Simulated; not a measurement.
**Na+ + FI (NaIF+): an exchange reaction of three atoms**

A grid of calculations on Na+ + FI (the system Na + FI), charge +1, to see where the energy is lowest and how it rises around there.

Computed with an electronic-structure code. Level: RKS PBE0-D4/def2-SVPD.

### 1 The part IF alone

input.yaml reads:

```yaml
crystal:
  periodic: [false, false, false]
  atoms:
    - { symbol: F, position_ang: [0.0, 0.0, 0.0] }
    - { symbol: I, position_ang: [1.99, 0.0, 0.0] }
basis:
  gaussian: { orbitals: def2-SVPD }
hamiltonian:
  xc: pbe0
  dispersion: d4
output:
  forces: true
relax:
  f_tol: 0.003
  max_steps: 120
```

On the command line:

```console
$ dft run input.yaml --threads 1 --pin off --max-ram 2560MiB --backend cpu --events-out ev --progress --plain --runs-dir out
```

What it wrote, cut to the lines that bear on the results:

```text
Warning: RAYON_NUM_THREADS=1 ignored (pool sized by the plan → 1); use --threads N
[...]
Functional definition: PBE0
[...]
728 factors; integrals over basis functions are off by at most 2.4e-4 eV
[...]
mean field -10812.33487431 eV, -397.3459777670 hartree, gradient 4.3e-5 eV, S^2 0.000000; 0 other end points of the search recorded, 0 dependent functions left out
[...]
reference -10812.33491064 eV, -397.3459791021 hartree; 17, 17 occupied and 41, 41 virtual orbitals, 728 factors
relax step   1: F+E_penalty+E_count = -10812.35042026 eV  Δ(F+E_penalty+E_count) = +0.000e0 eV  max|allowed force component| = 9.136e-1 eV/Å  Δτ_max = 0.0000 Å  (26 SCF iters, accepted)
[...]
relax step   2: F+E_penalty+E_count = -10812.37041137 eV  Δ(F+E_penalty+E_count) = -1.999e-2 eV  max|allowed force component| = 1.653e-2 eV/Å  Δτ_max = 0.0215 Å  (30 SCF iters, accepted)
[...]
relax step   3: F+E_penalty+E_count = -10812.37041705 eV  Δ(F+E_penalty+E_count) = -5.679e-6 eV  max|allowed force component| = 3.812e-4 eV/Å  Δτ_max = 0.0004 Å  (20 SCF iters, accepted)
728 factors; integrals over basis functions are off by at most 2.4e-4 eV
[...]
mean field -10812.35484686 eV, -397.3467117448 hartree, gradient 3.2e-5 eV, S^2 0.000000; 1 other end points of the search recorded, 0 dependent functions left out
[...]
reference -10812.35488350 eV, -397.3467130912 hartree; 17, 17 occupied and 41, 41 virtual orbitals, 728 factors
Total energy: -10812.37045369 eV, -397.3472852851 hartree
Atom 0 at     0.021129     0.000000    -0.000000 Å, force     0.000381     0.000000    -0.000000 eV/Å
Atom 1 at     1.968871    -0.000000     0.000000 Å, force    -0.000381    -0.000000     0.000000 eV/Å
Dipole moment:     0.435774     0.000000    -0.000000 e Å
```

Run time: 5 s. Hardware: 1 thread of Intel Xeon Platinum 8488C (Sapphire Rapids), shared host; peak memory 0.13 GiB.

The steps of the relaxation:

```csv
step,energy from step 1 (eV),largest force component (eV/Å)
1,0.0000,0.9136
2,-0.0200,0.0165
3,-0.0200,0.0004
```

The bond:

```
 bond  before (Å)  after (Å)  change (Å)
F1–I2       1.990      1.948      -0.042
```

### 2 Plan of the scan

First coordinate, distance Na1–F2: 17 values from 1.808 to 3.408 Å. Second coordinate, distance F2–I3: 17 values from 1.592 to 3.192 Å.

Nothing else is relaxed (the angle Na1–F2–I3 is fixed at 160 degrees). Energies count from Na with charge +1 far from the relaxed FI (each part in its own basis).

Of the runs on the grid, 3 are shown in the steps below; the others differ only in the two coordinates.

### 3 Point distance Na1–F2 = 2.255 Å, distance F2–I3 = 2.575 Å

input.yaml reads:

```yaml
crystal:
  periodic: [false, false, false]
  atoms:
    - { symbol: Na, position_ang: [-2.255, 0.0, 0.0] }
    - { symbol: F, position_ang: [0.0, 0.0, 0.0] }
    - { symbol: I, position_ang: [2.419708, 0.880702, 0.0] }
total_charge: 1
basis:
  gaussian: { orbitals: def2-SVPD }
hamiltonian:
  xc: pbe0
  dispersion: d4
output:
  forces: true
```

On the command line:

```console
$ dft run input.yaml --threads 1 --pin off --max-ram 2560MiB --backend cpu --events-out ev --progress --plain --runs-dir out
```

What it wrote, cut to the lines that bear on the results:

```text
Warning: RAYON_NUM_THREADS=1 ignored (pool sized by the plan → 1); use --threads N
[...]
[... 1 set-up line as earlier in the session ...]
[...]
822 factors; integrals over basis functions are off by at most 7.1e-4 eV
[...]
mean field -15217.88527289 eV, -559.2469687254 hartree, gradient 1.1e-5 eV, S^2 0.000000; 0 other end points of the search recorded, 0 dependent functions left out
[...]
reference -15217.88531713 eV, -559.2469703514 hartree; 22, 22 occupied and 54, 54 virtual orbitals, 822 factors
Total energy: -15217.91883375 eV, -559.2482020643 hartree
Atom 0 at    -2.255000     0.000000     0.000000 Å, force     0.476833     0.001651    -0.000000 eV/Å
Atom 1 at     0.000000     0.000000     0.000000 Å, force     2.355348     1.027638    -0.000000 eV/Å
Atom 2 at     2.419708     0.880702     0.000000 Å, force    -2.832180    -1.029289     0.000000 eV/Å
Dipole moment:    -2.215337    -0.182875    -0.000000 e Å
```

Run time: 4.4 s. Hardware: 1 thread of Intel Xeon Platinum 8488C (Sapphire Rapids), shared host; peak memory 0.16 GiB.

On the map this point reads 0.62 eV.

### 4 Grid point distance Na1–F2 = 2.161 Å, distance F2–I3 = 2.039 Å

input.yaml reads:

```yaml
crystal:
  periodic: [false, false, false]
  atoms:
    - { symbol: Na, position_ang: [-2.161, 0.0, 0.0] }
    - { symbol: F, position_ang: [0.0, 0.0, 0.0] }
    - { symbol: I, position_ang: [1.916033, 0.697379, 0.0] }
total_charge: 1
basis:
  gaussian: { orbitals: def2-SVPD }
hamiltonian:
  xc: pbe0
  dispersion: d4
output:
  forces: true
```

On the command line:

```console
$ dft run input.yaml --threads 1 --pin off --max-ram 2560MiB --backend cpu --events-out ev --progress --plain --runs-dir out
```

What it wrote, cut to the lines that bear on the results:

```text
Warning: RAYON_NUM_THREADS=1 ignored (pool sized by the plan → 1); use --threads N
[...]
[... 1 set-up line as earlier in the session ...]
[...]
822 factors; integrals over basis functions are off by at most 6.1e-4 eV
[...]
mean field -15219.33083812 eV, -559.3000922678 hartree, gradient 5.3e-5 eV, S^2 0.000000; 0 other end points of the search recorded, 0 dependent functions left out
[...]
reference -15219.33088579 eV, -559.3000940197 hartree; 22, 22 occupied and 54, 54 virtual orbitals, 822 factors
Total energy: -15219.36722144 eV, -559.3014293304 hartree
Atom 0 at    -2.161000     0.000000     0.000000 Å, force     0.083731    -0.016026     0.000000 eV/Å
Atom 1 at     0.000000     0.000000     0.000000 Å, force     0.694229     0.317258    -0.000000 eV/Å
Atom 2 at     1.916033     0.697379     0.000000 Å, force    -0.777960    -0.301232     0.000000 eV/Å
Dipole moment:    -2.251916    -0.227081     0.000000 e Å
```

Run time: 4.3 s. Hardware: 1 thread of Intel Xeon Platinum 8488C (Sapphire Rapids), shared host; peak memory 0.16 GiB.

That is −0.83 eV from the zero.

### 5 Point distance Na1–F2 = 2.354 Å, distance F2–I3 = 2.693 Å

input.yaml reads:

```yaml
crystal:
  periodic: [false, false, false]
  atoms:
    - { symbol: Na, position_ang: [-2.354, 0.0, 0.0] }
    - { symbol: F, position_ang: [0.0, 0.0, 0.0] }
    - { symbol: I, position_ang: [2.530592, 0.92106, 0.0] }
total_charge: 1
basis:
  gaussian: { orbitals: def2-SVPD }
hamiltonian:
  xc: pbe0
  dispersion: d4
output:
  forces: true
```

On the command line:

```console
$ dft run input.yaml --threads 1 --pin off --max-ram 2560MiB --backend cpu --events-out ev --progress --plain --runs-dir out
```

What it wrote, cut to the lines that bear on the results:

```text
Warning: RAYON_NUM_THREADS=1 ignored (pool sized by the plan → 1); use --threads N
[...]
[... 1 set-up line as earlier in the session ...]
[...]
822 factors; integrals over basis functions are off by at most 7.1e-4 eV
[...]
mean field -15217.48729792 eV, -559.2323434153 hartree, gradient 3.1e-5 eV, S^2 0.000000; 2 other end points of the search recorded, 0 dependent functions left out
[...]
reference -15217.48734264 eV, -559.2323450585 hartree; 22, 22 occupied and 54, 54 virtual orbitals, 822 factors
Total energy: -15217.51986043 eV, -559.2335400655 hartree
Atom 0 at    -2.354000     0.000000     0.000000 Å, force     0.602589     0.003478    -0.000000 eV/Å
Atom 1 at     0.000000     0.000000     0.000000 Å, force     2.046362     0.957426    -0.000000 eV/Å
Atom 2 at     2.530592     0.921060     0.000000 Å, force    -2.648950    -0.960904     0.000000 eV/Å
Dipole moment:    -2.312046    -0.186141    -0.000000 e Å
```

It took 4.5 s on 1 thread of Intel Xeon Platinum 8488C (Sapphire Rapids), shared host; peak memory 0.16 GiB.

On the map this point reads 1.02 eV.

### 6 All points together

289 points were computed. Energies in eV, from Na with charge +1 far from the relaxed FI (each part in its own basis); the table lists every other line.

```tsv
distance F2–I3 (Å) ↓, distance Na1–F2 (Å) →	1.808	1.915	2.072	2.255	2.458	2.676	2.909	3.153	3.408
3.192	2.27	2.08	2.01	2.08	2.22	2.37	2.52	2.66	2.79
2.937	1.79	1.59	1.52	1.58	1.71	1.85	2.00	2.13	2.25
2.693	1.20	0.99	0.91	0.96	1.08	1.21	1.35	1.47	1.58
2.460	0.53	0.32	0.22	0.27	0.37	0.49	0.61	0.73	0.83
2.242	−0.10	−0.32	−0.43	−0.40	−0.31	−0.20	−0.09	0.01	0.10
2.039	−0.47	−0.70	−0.82	−0.81	−0.73	−0.65	−0.55	−0.46	−0.38
1.856	−0.22	−0.46	−0.59	−0.60	−0.54	−0.48	−0.40	−0.32	−0.25
1.699	1.05	0.80	0.64	0.62	0.66	0.70	0.76	0.82	0.88
1.592	2.98	2.71	2.54	2.50	2.52	2.55	2.59	2.64	2.69
```

The largest force on an atom (eV/Å) at each point:

```csv
"distance F2–I3 (Å) ↓, distance Na1–F2 (Å) →",1.808,1.915,2.072,2.255,2.458,2.676,2.909,3.153,3.408
3.192,4.2,2.7,1.7,1.7,1.7,1.7,1.8,1.8,1.8
2.937,4.8,3.3,2.2,2.2,2.3,2.3,2.4,2.4,2.4
2.693,5.3,3.9,2.8,2.8,2.8,2.9,2.9,3.0,3.0
2.460,5.7,4.2,3.2,3.1,3.2,3.3,3.3,3.4,3.4
2.242,5.4,3.9,2.9,2.8,2.9,2.9,3.0,3.1,3.1
2.039,3.6,2.1,1.0,0.9,1.0,1.1,1.1,1.2,1.3
1.856,4.2,4.1,4.0,4.0,4.1,3.9,3.8,3.7,3.6
1.699,13.1,13.0,12.8,12.8,12.8,12.6,12.5,12.4,12.2
1.592,23.8,23.6,23.5,23.3,23.3,23.1,23.0,22.9,22.7
```

### 7 What came out

| quantity | value |
| --- | --- |
| lowest point | distance Na1–F2 = 2.161 Å, distance F2–I3 = 2.039 Å, −0.83 eV |
| highest computed point | distance Na1–F2 = 1.808 Å, distance F2–I3 = 1.592 Å, 3.81 eV above the lowest |
| largest force on an atom (eV/Å) | 0.8 at distance Na1–F2 = 2.161 Å, distance F2–I3 = 2.039 Å to 23.8 at distance Na1–F2 = 1.808 Å, distance F2–I3 = 1.592 Å; 0.8 at the lowest point |
| time for the whole task | 27 min on 1 thread, shared host |

**Reading.** The lowest computed point is at distance Na1–F2 = 2.161 Å, distance F2–I3 = 2.039 Å, −0.83 eV from Na with charge +1 far from the relaxed FI (each part in its own basis). No other kind of well shows on this grid. The highest computed point, distance Na1–F2 = 1.808 Å, distance F2–I3 = 1.592 Å, lies 3.81 eV above the lowest. Round the minimum the two coordinates are nearly uncoupled. The reference is spin-restricted, so regions with a bond pulled apart lie too high.
